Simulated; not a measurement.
**CH7NSi + HF: a complex and its separated parts**

The runs use an electronic-structure code, Gaussian basis; PBE0-D4/def2-TZVP structures, single points in def2-TZVPP, no counterpoise correction.

Levels: SPW92, PBE-D4, BLYP-D4, r2SCAN-D4, B97M-V, PBE0-D4, B3LYP-D4, r2SCAN0-D4, BHLYP-D4, CAM-B3LYP-D4, wB97X-V, wB97M-V, B2PLYP, PBE-QIDH, RPA on PBE, Hartree-Fock, MP2, CCSD, CCSD(T).

Cores are frozen in the correlated methods. B3LYP uses VWN-RPA correlation. B2PLYP carries no dispersion term here.

## Step 1: Where the work starts

The complex: 12 atoms, charge 0, spin multiplicity 1.

Atoms are counted from 1 here; the program's logs count them from 0.

Bond lengths: Si1–N2 1.761 Å, Si1–H3 1.491 Å, Si1–H4 1.484 Å, Si1–C5 1.856 Å, N2–H8 1.012 Å, N2–H9 1.013 Å, C5–H10 1.092 Å, C5–H11 1.093 Å, C5–H12 1.093 Å, H6–F7 0.960 Å. Angles: N2–Si1–H3 111.8°, N2–Si1–H4 105.2°, N2–Si1–C5 108.3°, H3–Si1–H4 108.3°, H3–Si1–C5 110.5°, H4–Si1–C5 112.7°, Si1–N2–H8 115.1°, Si1–N2–H9 115.5°, H8–N2–H9 108.0°, Si1–C5–H10 110.1°, Si1–C5–H11 111.1°, Si1–C5–H12 110.6°, H10–C5–H11 108.3°, H10–C5–H12 108.9°, H11–C5–H12 107.8°.

Geometry (Å):

```
atom     x (Å)     y (Å)     z (Å)
 Si1  -0.89671   0.05288  -0.37730
  N2  -0.13853  -1.34552   0.37908
  H3  -1.65007  -0.32415  -1.60804
  H4  -1.86584   0.55917   0.62667
  C5   0.42959   1.28782  -0.77874
  H6   0.86375  -0.71147   1.55171
  F7   1.44521  -0.27584   2.17985
  H8  -0.77651  -1.98712   0.83303
  H9   0.47524  -1.88525  -0.21916
 H10   0.98383   1.54990   0.12515
 H11   1.13532   0.88348  -1.50916
 H12  -0.00528   2.19592  -1.20298
```

Its parts: CH7NSi holds atoms 1, 2, 3, 4, 5, 8, 9, 10, 11, 12; HF holds atoms 6, 7. Each part counts its atoms afresh in its own runs.

## Step 2: Relaxing CH7NSi alone

The input, relax-a/in.yaml:

```yaml
crystal:
  periodic: [false, false, false]
  atoms:
    - {symbol: Si, position_ang: [-0.896706, 0.052878, -0.377304]}
    - {symbol: N, position_ang: [-0.138527, -1.345524, 0.379082]}
    - {symbol: H, position_ang: [-1.650073, -0.324148, -1.608042]}
    - {symbol: H, position_ang: [-1.865841, 0.559166, 0.626666]}
    - {symbol: C, position_ang: [0.429586, 1.287816, -0.778739]}
    - {symbol: H, position_ang: [-0.776514, -1.987121, 0.833033]}
    - {symbol: H, position_ang: [0.475239, -1.885250, -0.219156]}
    - {symbol: H, position_ang: [0.983834, 1.549898, 0.125146]}
    - {symbol: H, position_ang: [1.135317, 0.883477, -1.509157]}
    - {symbol: H, position_ang: [-0.005275, 2.195919, -1.202985]}
basis:
  gaussian: {orbitals: def2-TZVP}
hamiltonian: {xc: pbe0, dispersion: d4}
relax: {f_tol: 0.005, max_steps: 200}
```

The run is started by

```console
> dft run in.yaml --threads 4 --pin off --events-out ev --progress --plain --max-ram 9574MiB
```

**Question.** How long does this run take on 4 threads of Arm Neoverse V1, shared host?

About 12 s.
